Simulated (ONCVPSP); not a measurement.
**How the qcut of the p channel shapes an ONCV potential for Pa**

One potential is built and tested. Then the qcut of the p channel is changed, to learn what it costs or gains.

Method: ONCVPSP 4.0.1, LDA (Perdew-Wang 92), fully relativistic.

1 further run of the same task is left out (it didn't finish).

### 1 Starting point

The settings as typed:

* element: protactinium (Pa, Z = 91)
* type: optimised norm-conserving Vanderbilt (ONCV)
* frozen core: [Xe] 4f14 5d10
* valence charge: 13
* reference configuration: 5f2 6s2 6p6 6d1 (charge +2)
* partial waves: 6s: rc 1.80 bohr, ncon 4, nbas 7, qcut 4 1/bohr, 1 projector; 6p: rc 3.10 bohr, ncon 5, nbas 8, qcut 3.7 1/bohr, 3 projectors, debl 2.8 Ha; 6d: rc 2.70 bohr, ncon 3, nbas 6, qcut 3.7 1/bohr, 2 projectors, debl 0.7 Ha; 5f: rc 2.15 bohr, ncon 4, nbas 9, qcut 9.1 1/bohr, 2 projectors, debl 1.7 Ha
* local potential: polynomial inside 1.30 bohr (lpopt 5, dvloc0 1 Ha)
* core correction: Teter function, fcfact 4.5, rcfact 1.6

The nodes and maxima of the atom's own shells, from an earlier all-electron run, set the scale for the radii.

All-electron outer shells of the reference configuration (LDA (PZ), scalar-relativistic, ld1.x):

```csv
shell,level (eV),outermost node (bohr),outermost maximum (bohr)
6s,-58.86,0.80,1.39
6p,-35.40,0.91,1.65
5f,-15.32,0.45,1.11
7s,-14.88,1.77,3.24
6d,-14.22,1.10,2.34
7p,-10.04,2.19,4.11
```

### 2 The first potential

Input file Pa.dat:

```
# ATOM AND REFERENCE CONFIGURATION
# atsym  z   nc   nv     iexc    psfile
  Pa 91.00   13    4  -001012      upf
#
#   n    l    f
    1    0    2.00
    2    0    2.00
    2    1    6.00
    3    0    2.00
    3    1    6.00
    3    2   10.00
    4    0    2.00
    4    1    6.00
    4    2   10.00
    4    3   14.00
    5    0    2.00
    5    1    6.00
    5    2   10.00
    5    3    2.00
    6    0    2.00
    6    1    6.00
    6    2    1.00
#
# PSEUDOPOTENTIAL AND OPTIMIZATION
# lmax
    3
#
#   l,   rc,      ep,       ncon, nbas, qcut
    0    1.80    0.00    4    7    4.00
    1    3.10    0.00    5    8    3.70
    2    2.70    0.00    3    6    3.70
    3    2.15    0.00    4    9    9.10
#
# LOCAL POTENTIAL
# lloc, lpopt,  rc(5),   dvloc0
    4    5    1.30    1.00
#
# VANDERBILT-KLEINMAN-BYLANDER PROJECTORs
# l, nproj, debl
    0    1    3.50
    1    3    2.80
    2    2    0.70
    3    2    1.70
#
# MODEL CORE CHARGE
# icmod, fcfact, rcfact
    3    4.50    1.60
#
# LOG DERIVATIVE ANALYSIS
# epsh1, epsh2, depsh
   -4.00    5.00    0.02
#
# OUTPUT GRID
# rlmax, drl
    6.00    0.01
#
# TEST CONFIGURATIONS
# ncnf
    4
# nvcnf
#   n    l    f
    5
    5    3    2.00
    6    0    2.00
    6    1    6.00
    6    2    1.00
    7    0    2.00
#
    5
    5    3    2.00
    6    0    2.00
    6    1    6.00
    6    2    1.00
    7    0    1.00
#
    4
    5    3    2.00
    6    0    2.00
    6    1    6.00
    6    2    0.00
#
    6
    5    3    2.00
    6    0    2.00
    6    1    6.00
    6    2    1.00
    7    0    1.00
    7    1    1.00
#
```

The run is started by

```console
$ oncvpspr.x < Pa.dat > Pa.out
```

What the program wrote to Pa.out (without the consistency checks and plot data):

```text
ONCVPSP  (Optimized Norm-Conservinng Vanderbilt PSeudopotential)
relativistic version 4.0.1

#   n    l    f        energy (Ha)
    1    0    2.00    -4.1424993D+03
    2    0    2.00    -7.7084377D+02
    2    1    6.00    -6.0990943D+02    -7.4308334D+02
    3    0    2.00    -1.9415403D+02
    3    1    6.00    -1.5095669D+02    -1.8154744D+02
    3    2   10.00    -1.2466080D+02    -1.3090447D+02
    4    0    2.00    -4.9407102D+01
    4    1    6.00    -3.5815545D+01    -4.3754991D+01
    4    2   10.00    -2.5322497D+01    -2.6786459D+01
    4    3   14.00    -1.3077599D+01    -1.3455026D+01
    5    0    2.00    -1.1254711D+01
    5    1    6.00    -7.2191242D+00    -9.0789467D+00
    5    2   10.00    -3.7693068D+00    -4.0429598D+00
    5    3    2.00    -5.4612402D-01    -5.7279534D-01
    6    0    2.00    -2.1524926D+00
    6    1    6.00    -1.2224344D+00    -1.5285307D+00
    6    2    1.00    -5.1225290D-01    -5.3600223D-01

Reference configufation results
  iterations    23
  all-electron total energy (Ha)   -2.72875239D+04

Begin loop to  construct optimized pseudo wave functions
and semi-local pseudopoentials for all angular momenta

Calculating optimized projector #   1

 for l=   0

    Fraction of norm inside rc  0.750203
    Optimizing pswf for qcut=   4.00 a_B^-1,  ecut=   8.00 Ha
    Residual kinetic energy error=  1.64D-02 Ha

    Energy error per electron        Cutoff
         Ha          eV             Ha
         0.01000     0.27211        9.70
         0.00100     0.02721       33.21
         0.00010     0.00272       40.06
         0.00001     0.00027       56.84

WARNING wellstate: moderately localized bound state found for n= 7 l=  1
WARNING scattering state with energy  0.05000000
WARNING will be used for the first projector

   Wellstate for l =  1  n =  8 kap= -2
     eigenvalue =   0.0500
     asymptotic potential =   0.5500
     half-point radius =  7.7422

   Wellstate for l =  1  n = 10 kap= -2
     eigenvalue =   2.8500
     asymptotic potential =   3.3500
     half-point radius =  5.1399

Calculating optimized projector #   1

 for l=   1

    Fraction of norm inside rc  0.952049
    Optimizing pswf for qcut=   3.70 a_B^-1,  ecut=   6.84 Ha
    Residual kinetic energy error=  6.52D-05 Ha

    Energy error per electron        Cutoff
         Ha          eV             Ha
         0.01000     0.27211        3.11
         0.00100     0.02721        3.96
         0.00010     0.00272        5.84
         0.00001     0.00027       18.59

Calculating optimized projector #   2

 for l=   1

    Fraction of norm inside rc  0.128442
    Optimizing pswf for qcut=   3.70 a_B^-1,  ecut=   6.84 Ha
    Residual kinetic energy error=  1.63D-04 Ha

    Energy error per electron        Cutoff
         Ha          eV             Ha
         0.01000     0.27211        2.86
         0.00100     0.02721        3.95
         0.00010     0.00272        7.73
         0.00001     0.00027       21.97

Calculating optimized projector #   3

 for l=   1

    Fraction of norm inside rc  0.119160
    Optimizing pswf for qcut=   3.70 a_B^-1,  ecut=   6.84 Ha
    Residual kinetic energy error=  1.25D-02 Ha

    Energy error per electron        Cutoff
         Ha          eV             Ha
         0.01000     0.27211        6.82
         0.00100     0.02721       16.79
         0.00010     0.00272       31.84
         0.00001     0.00027       36.25

   Wellstate for l =  1  n =  8 kap=  1
     eigenvalue =   1.2715

   Wellstate for l =  1  n = 10 kap=  1
     eigenvalue =   2.8063

Calculating optimized projector #   1

 for l=   1

    Fraction of norm inside rc  0.982130
    Optimizing pswf for qcut=   3.70 a_B^-1,  ecut=   6.84 Ha
    Residual kinetic energy error=  3.62D-05 Ha

    Energy error per electron        Cutoff
         Ha          eV             Ha
         0.01000     0.27211        4.22
         0.00100     0.02721        5.37
         0.00010     0.00272        6.66
         0.00001     0.00027        8.90

Calculating optimized projector #   2

 for l=   1

    Fraction of norm inside rc  0.160189
    Optimizing pswf for qcut=   3.70 a_B^-1,  ecut=   6.84 Ha
    Residual kinetic energy error=  3.20D-05 Ha

    Energy error per electron        Cutoff
         Ha          eV             Ha
         0.01000     0.27211        3.65
         0.00100     0.02721        4.90
         0.00010     0.00272        5.98
         0.00001     0.00027       16.69

Calculating optimized projector #   3

 for l=   1

    Fraction of norm inside rc  0.142095
    Optimizing pswf for qcut=   3.70 a_B^-1,  ecut=   6.84 Ha
    Residual kinetic energy error=  3.39D-03 Ha

    Energy error per electron        Cutoff
         Ha          eV             Ha
         0.01000     0.27211        5.74
         0.00100     0.02721        9.82
         0.00010     0.00272       30.04
         0.00001     0.00027       35.21

   Wellstate for l =  2  n =  7 kap= -3
     eigenvalue =   0.1877
     asymptotic potential =   0.6877
     half-point radius =  4.6184

Calculating optimized projector #   1

 for l=   2

    Fraction of norm inside rc  0.496752
    Optimizing pswf for qcut=   3.70 a_B^-1,  ecut=   6.85 Ha
    Residual kinetic energy error=  6.71D-06 Ha

    Energy error per electron        Cutoff
         Ha          eV             Ha
         0.01000     0.27211        3.22
         0.00100     0.02721        4.36
         0.00010     0.00272        5.27
         0.00001     0.00027        6.66

Calculating optimized projector #   2

 for l=   2

    Fraction of norm inside rc  0.216374
    Optimizing pswf for qcut=   3.70 a_B^-1,  ecut=   6.85 Ha
    Residual kinetic energy error=  2.05D-05 Ha

    Energy error per electron        Cutoff
         Ha          eV             Ha
         0.01000     0.27211        3.54
         0.00100     0.02721        4.65
         0.00010     0.00272        5.69
         0.00001     0.00027       10.14

   Wellstate for l =  2  n =  7 kap=  2
     eigenvalue =   0.1640

Calculating optimized projector #   1

 for l=   2

    Fraction of norm inside rc  0.538700
    Optimizing pswf for qcut=   3.70 a_B^-1,  ecut=   6.85 Ha
    Residual kinetic energy error=  5.85D-06 Ha

    Energy error per electron        Cutoff
         Ha          eV             Ha
         0.01000     0.27211        3.48
         0.00100     0.02721        4.71
         0.00010     0.00272        5.70
         0.00001     0.00027        7.15

Calculating optimized projector #   2

 for l=   2

    Fraction of norm inside rc  0.213366
    Optimizing pswf for qcut=   3.70 a_B^-1,  ecut=   6.85 Ha
    Residual kinetic energy error=  2.70D-05 Ha

    Energy error per electron        Cutoff
         Ha          eV             Ha
         0.01000     0.27211        3.80
         0.00100     0.02721        5.01
         0.00010     0.00272        6.24
         0.00001     0.00027        9.71

   Wellstate for l =  3  n =  7 kap= -4
     eigenvalue =   1.1539
     asymptotic potential =   1.6539
     half-point radius =  4.2846

Calculating optimized projector #   1

 for l=   3

    Fraction of norm inside rc  0.817094
[... 284 lines left out ...]

ea(ii),et,emin,emax -5.460309E-01 -6.006340E-01 -6.006340E-01 -6.006340E-01
run_config_r: WARNING for fully non-local PS atom,
 WARNING no output for configuration 3

Test configuration 3

   n   l kap    f        eae           eps        diff
   1   0  -1  2.0000-4142.84796981
   2   0  -1  2.0000 -771.19370304
   2   1  -2  4.0000 -610.25937694
   2   1   1  2.0000 -743.43323488
   3   0  -1  2.0000 -194.50209214
   3   1  -2  4.0000 -151.30467788
   3   1   1  2.0000 -181.89561032
   3   2  -3  6.0000 -125.00913283
   3   2   2  4.0000 -131.25288223
   4   0  -1  2.0000  -49.75456625
   4   1  -2  4.0000  -36.16292688
   4   1   1  2.0000  -44.10246543
   4   2  -3  6.0000  -25.66988691
   4   2   2  4.0000  -27.13388294
   4   3  -4  8.0000  -13.42483287
   4   3   3  6.0000  -13.80227476
   5   0  -1  2.0000  -11.60085945
   5   1  -2  4.0000   -7.56502236
   5   1   1  2.0000   -9.42502447
   5   2  -3  6.0000   -4.11515006
   5   2   2  4.0000   -4.38882654
   5   3  -4  1.1429   -0.88199686   -0.88158609    4.11E-04
   5   3   3  0.8571   -0.90977536   -0.90925621    5.19E-04
   6   0  -1  2.0000   -2.49484974   -2.49468854    1.61E-04
   6   1  -2  4.0000   -1.55231127   -1.55328962   -9.78E-04
   6   1   1  2.0000   -1.86619960   -1.86635676   -1.57E-04
   6   2  -3  0.0000   -0.79862678   -0.79862678    0.00E+00
   6   2   2  0.0000   -0.82750907   -0.82750907    0.00E+00

    Total energies and differences
      AE_ref= -2.72875239E+04  AE_tst= -2.72868602E+04  dif=  6.64E-01
      PS_ref= -4.34244847E+01  PS_tst= -4.27602241E+01  dif=  6.64E-01
      PSP excitation error= -6.05E-04

Test configuration 4

psatom_r: WARNING lschvkbb convergence error n,l,kap,iter=   2   0  -1

ea(ii),et,emin,emax -5.460309E-01 -6.006340E-01 -6.006340E-01 -6.006340E-01

psatom_r: WARNING lschvkbb convergence error n,l,kap,iter=   2   0  -1

ea(ii),et,emin,emax -5.460309E-01 -6.006340E-01 -6.006340E-01 -6.006340E-01

psatom_r: WARNING lschvkbb convergence error n,l,kap,iter=   2   0  -1

ea(ii),et,emin,emax -5.460309E-01 -6.006340E-01 -6.006340E-01 -6.006340E-01

psatom_r: WARNING lschvkbb convergence error n,l,kap,iter=   2   0  -1

ea(ii),et,emin,emax -5.460309E-01 -6.006340E-01 -6.006340E-01 -6.006340E-01

psatom_r: WARNING lschvkbb convergence error n,l,kap,iter=   2   0  -1

ea(ii),et,emin,emax -5.460309E-01 -6.006340E-01 -6.006340E-01 -6.006340E-01

psatom_r: WARNING lschvkbb convergence error n,l,kap,iter=   2   0  -1

ea(ii),et,emin,emax -5.460309E-01 -6.006340E-01 -6.006340E-01 -6.006340E-01

psatom_r: WARNING lschvkbb convergence error n,l,kap,iter=   2   0  -1

ea(ii),et,emin,emax -5.460309E-01 -6.006340E-01 -6.006340E-01 -6.006340E-01

psatom_r: WARNING lschvkbb convergence error n,l,kap,iter=   2   0  -1

	
ea(ii),et,emin,emax -5.460309E-01 -6.006340E-01 -6.006340E-01 -6.006340E-01

psatom_r: WARNING lschvkbb convergence error n,l,kap,iter=   2   0  -1

ea(ii),et,emin,emax -5.460309E-01 -6.006340E-01 -6.006340E-01 -6.006340E-01

psatom_r: WARNING lschvkbb convergence error n,l,kap,iter=   2   0  -1

ea(ii),et,emin,emax -5.460309E-01 -6.006340E-01 -6.006340E-01 -6.006340E-01

psatom_r: WARNING lschvkbb convergence error n,l,kap,iter=   2   0  -1

ea(ii),et,emin,emax -5.460309E-01 -6.006340E-01 -6.006340E-01 -6.006340E-01

psatom_r: WARNING lschvkbb convergence error n,l,kap,iter=   2   0  -1

ea(ii),et,emin,emax -5.460309E-01 -6.006340E-01 -6.006340E-01 -6.006340E-01

psatom_r: WARNING lschvkbb convergence error n,l,kap,iter=   2   0  -1

ea(ii),et,emin,emax -5.460309E-01 -6.006340E-01 -6.006340E-01 -6.006340E-01

psatom_r: WARNING lschvkbb convergence error n,l,kap,iter=   2   0  -1

ea(ii),et,emin,emax -5.460309E-01 -6.006340E-01 -6.006340E-01 -6.006340E-01

psatom_r: WARNING lschvkbb convergence error n,l,kap,iter=   2   0  -1

ea(ii),et,emin,emax -5.460309E-01 -6.006340E-01 -6.006340E-01 -6.006340E-01

psatom_r: WARNING lschvkbb convergence error n,l,kap,iter=   2   0  -1

ea(ii),et,emin,emax -5.460309E-01 -6.006340E-01 -6.006340E-01 -6.006340E-01

psatom_r: WARNING lschvkbb convergence error n,l,kap,iter=   2   0  -1

ea(ii),et,emin,emax -5.460309E-01 -6.006340E-01 -6.006340E-01 -6.006340E-01

psatom_r: WARNING lschvkbb convergence error n,l,kap,iter=   2   0  -1

ea(ii),et,emin,emax -5.460309E-01 -6.006340E-01 -6.006340E-01 -6.006340E-01

psatom_r: WARNING lschvkbb convergence error n,l,kap,iter=   2   0  -1

ea(ii),et,emin,emax -5.460309E-01 -6.006340E-01 -6.006340E-01 -6.006340E-01

psatom_r: WARNING lschvkbb convergence error n,l,kap,iter=   2   0  -1

ea(ii),et,emin,emax -5.460309E-01 -6.006340E-01 -6.006340E-01 -6.006340E-01

psatom_r: WARNING lschvkbb convergence error n,l,kap,iter=   2   0  -1

ea(ii),et,emin,emax -5.460309E-01 -6.006340E-01 -6.006340E-01 -6.006340E-01

psatom_r: WARNING lschvkbb convergence error n,l,kap,iter=   2   0  -1

ea(ii),et,emin,emax -5.460309E-01 -6.006340E-01 -6.006340E-01 -6.006340E-01

psatom_r: WARNING lschvkbb convergence error n,l,kap,iter=   2   0  -1

ea(ii),et,emin,emax -5.460309E-01 -6.006340E-01 -6.006340E-01 -6.006340E-01

psatom_r: WARNING lschvkbb convergence error n,l,kap,iter=   2   0  -1

ea(ii),et,emin,emax -5.460309E-01 -6.006340E-01 -6.006340E-01 -6.006340E-01

psatom_r: WARNING lschvkbb convergence error n,l,kap,iter=   2   0  -1

ea(ii),et,emin,emax -5.460309E-01 -6.006340E-01 -6.006340E-01 -6.006340E-01

psatom_r: WARNING lschvkbb convergence error n,l,kap,iter=   2   0  -1

ea(ii),et,emin,emax -5.460309E-01 -6.006340E-01 -6.006340E-01 -6.006340E-01

psatom_r: WARNING lschvkbb convergence error n,l,kap,iter=   2   0  -1

ea(ii),et,emin,emax -5.460309E-01 -6.006340E-01 -6.006340E-01 -6.006340E-01

psatom_r: WARNING lschvkbb convergence error n,l,kap,iter=   2   0  -1

ea(ii),et,emin,emax -5.460309E-01 -6.006340E-01 -6.006340E-01 -6.006340E-01

psatom_r: WARNING lschvkbb convergence error n,l,kap,iter=   2   0  -1

ea(ii),et,emin,emax -5.460309E-01 -6.006340E-01 -6.006340E-01 -6.006340E-01

psatom_r: WARNING lschvkbb convergence error n,l,kap,iter=   2   0  -1

ea(ii),et,emin,emax -5.460309E-01 -6.006340E-01 -6.006340E-01 -6.006340E-01

psatom_r: WARNING lschvkbb convergence error n,l,kap,iter=   2   0  -1

 
ea(ii),et,emin,emax -5.460309E-01 -6.006340E-01 -6.006340E-01 -6.006340E-01

psatom_r: WARNING lschvkbb convergence error n,l,kap,iter=   2   0  -1

!
ea(ii),et,emin,emax -5.460309E-01 -6.006340E-01 -6.006340E-01 -6.006340E-01

psatom_r: WARNING lschvkbb convergence error n,l,kap,iter=   2   0  -1

"
ea(ii),et,emin,emax -5.460309E-01 -5.973062E-01 -5.973062E-01 -5.973062E-01

psatom_r: WARNING lschvkbb convergence error n,l,kap,iter=   2   0  -1

#
ea(ii),et,emin,emax -5.460309E-01 -5.725601E-01 -5.725601E-01 -5.725601E-01

psatom_r: WARNING lschvkbb convergence error n,l,kap,iter=   2   0  -1

$
ea(ii),et,emin,emax -5.460309E-01 -5.479681E-01 -5.479681E-01 -5.479681E-01

psatom_r: WARNING lschvkbb convergence error n,l,kap,iter=   2   0  -1

%
ea(ii),et,emin,emax -5.460309E-01 -5.235385E-01 -5.235385E-01 -5.235385E-01

psatom_r: WARNING lschvkbb convergence error n,l,kap,iter=   2   0  -1

&
ea(ii),et,emin,emax -5.460309E-01 -4.992802E-01 -4.992802E-01 -4.992802E-01

psatom_r: WARNING lschvkbb convergence error n,l,kap,iter=   2   0  -1

'
ea(ii),et,emin,emax -5.460309E-01 -4.914278E-01 -4.914278E-01 -4.914278E-01

psatom_r: WARNING lschvkbb convergence error n,l,kap,iter=   2   0  -1

(
ea(ii),et,emin,emax -5.460309E-01 -4.914278E-01 -4.914278E-01 -4.914278E-01

psatom_r: WARNING lschvkbb convergence error n,l,kap,iter=   4   3  -4

)
ea(ii),et,emin,emax -9.109466E-02 -8.198520E-02 -8.198520E-02 -8.198520E-02

psatom_r: WARNING lschvkbb convergence error n,l,kap,iter=   2   0  -1

)
ea(ii),et,emin,emax -5.460309E-01 -4.914278E-01 -4.914278E-01 -4.914278E-01

psatom_r: WARNING lschvkbb convergence error n,l,kap,iter=   4   3  -4

*
ea(ii),et,emin,emax -9.109466E-02 -8.198520E-02 -8.198520E-02 -8.198520E-02

psatom_r: WARNING lschvkbb convergence error n,l,kap,iter=   1   0  -1

*
ea(ii),et,emin,emax -1.663506E+00 -1.497155E+00 -1.497155E+00 -1.497155E+00

psatom_r: WARNING lschvkbb convergence error n,l,kap,iter=   2   1  -2

*
ea(ii),et,emin,emax -7.951862E-01 -7.156676E-01 -7.156676E-01 -7.156676E-01

psatom_r: WARNING lschvkbb convergence error n,l,kap,iter=   3   2  -3

*
ea(ii),et,emin,emax -1.740889E-01 -1.566800E-01 -1.566800E-01 -1.566800E-01

psatom_r: WARNING lschvkbb convergence error n,l,kap,iter=   2   0  -1

*
ea(ii),et,emin,emax -5.460309E-01 -4.914278E-01 -4.914278E-01 -4.914278E-01

psatom_r: WARNING lschvkbb convergence error n,l,kap,iter=   3   1  -2

*
ea(ii),et,emin,emax -1.171276E-01 -1.054149E-01 -1.054149E-01 -1.054149E-01
run_config_r: WARNING for fully non-local PS atom,
 WARNING no output for configuration 5
```

Wall time 7.8 s (1 thread, shared host).

The projector energies used in the p channel were -1.222, 0.050, 2.850 Ha (j = l + 1/2); the program set a typed value aside.

Densities times 4π (e/bohr³); a dash where the program caps the true core:

```tsv
r (bohr)	pseudo valence	true core	model core
0.155	0.2435	–	18.86
0.465	1.361	–	16.25
0.775	3.451	–	12.01
1.085	4.457	11.75	7.537
1.395	3.628	2.013	3.953
1.705	2.272	0.3248	1.684
2.015	1.259	0.05223	0.5545
2.325	0.644	0.008473	0.128
2.635	0.3137	0.001389	0.01606
2.945	0.152	0.0002299	0.0002628
3.255	0.07527	3.836e-05	0.0003377
3.565	0.03837	6.462e-06	0.0002718
3.875	0.02015	1.089e-06	2.655e-05
```

### 3 Transferability, from the output's test configurations

3 tests gave no usable energy difference (5f2 6s2 6p6 6d1 7s2; 5f2 6s2 6p6 6d1 7s1; 5f2 6s2 6p6 6d1 7s1 7p1).

Excitation and ionisation energies from 5f2 6s2 6p6 6d1, with the error of the potential.

```csv
valence configuration,charge,ΔE all-electron (eV),error AE − PS (meV)
5f2 6s2 6p6 6d0,+3,18.059,-16
```

### 4 Logarithmic derivatives

Taken from the files of the generation run. The phase is arctan(r·R′/R) of the radial function R, unwrapped, with energies in Ha. A pole is an energy at which the radial function vanishes at the test radius. The pseudo phase is shifted by a multiple of π to meet the all-electron one at the reference energy. Levels narrower than the energy grid can be missing from the poles. n/a: a narrow level or a reset projector energy made the automatic matching unsafe. The last column is the largest difference on the grid between −0.5 and +0.5 Ha.

| channel | radius (bohr) | reference (Ha) | poles AE | poles PS | window around the reference with phases within 0.05 rad (Ha) | largest difference near zero (rad) |
| --- | --- | --- | --- | --- | --- | --- |
| s | 1.82 | -2.15 | -0.75 | -0.80, 4.75 | below 0.6 | 0.032 |
| p3/2 | 3.14 | -1.22 | -1.10, 1.55 | -1.10, 1.55 | the whole range | 0.000 |
| p1/2 | 3.14 | -1.53 | -1.47, 1.12, 4.97 | -1.47, 1.12, 3.56 | below 3.5 | 0.000 |
| d5/2 | 2.74 | -0.51 | 0.31, 4.26 | 0.31, 2.06, 4.66 | n/a | n/a |
| d3/2 | 2.74 | -0.54 | 0.22, 4.10 | 0.22, 2.33, 4.59 | below 1.4 | 0.000 |
| f7/2 | 2.18 | -0.55 | -0.20, 4.11 | -0.20, 4.12 | the whole range | 0.000 |
| f5/2 | 2.18 | -0.57 | -0.25, 4.04 | -0.25, 4.06 | the whole range | 0.000 |

Phases (rad) along the scan:

```tsv
E (Ha)	s AE	s PS	p3/2 AE	p3/2 PS
-3.98	1.001	0.997	1.425	1.425
-3.50	0.707	0.698	1.409	1.409
-3.02	-0.044	-0.056	1.388	1.388
-2.54	-0.909	-0.911	1.356	1.356
-2.06	-1.271	-1.271	1.293	1.293
-1.58	-1.431	-1.432	1.052	1.052
-1.10	-1.522	-1.526	-1.574	-1.574
-0.62	-1.587	-1.595	-1.892	-1.892
-0.14	-1.639	-1.655	-2.674	-2.674
0.34	-1.689	-1.721	-4.289	-4.289
0.82	-1.743	-1.808	-4.572	-4.572
1.30	-1.810	-1.967	-4.675	-4.675
1.78	-1.907	-2.417	-4.744	-4.744
2.26	-2.074	-3.719	-4.818	-4.818
2.74	-2.433	-4.325	-4.965	-4.964
3.22	-3.223	-4.512	-6.011	-6.002
3.70	-3.949	-4.602	-7.551	-7.547
4.18	-4.263	-4.660	-7.723	-7.721
4.66	-4.410	-4.705	-7.788	-7.785
```

### 5 Convergence and ghost test

Read off the output, the cutoffs (Ha) at which the residual kinetic energy of the hardest occupied pseudo-wave falls to 1 and 0.1 mHa per electron: 33 Ha and 40 Ha.

The program's own ghost test: GHOST(-) flagged for s at -181.8 eV; GHOST(+) flagged for p3/2 at 72.4 eV, d5/2 at 57.7 eV, p1/2 at 97.5 eV, d3/2 at 63.9 eV.

Cutoff (Ha) at which the first wave of each channel reaches a given error (Ha per electron):

```tsv
error	s	p	d	f
1.0e-02	9.7	3.1	3.2	24.0
3.2e-03	26.7	3.5	3.8	26.5
1.0e-03	33.2	4.0	4.4	28.8
3.2e-04	37.1	4.4	4.8	30.7
1.0e-04	40.1	5.8	5.3	32.5
3.2e-05	44.9	12.5	5.7	34.0
1.0e-05	56.8	18.6	6.7	35.7
```

(Part 1 of 3 ends here.)
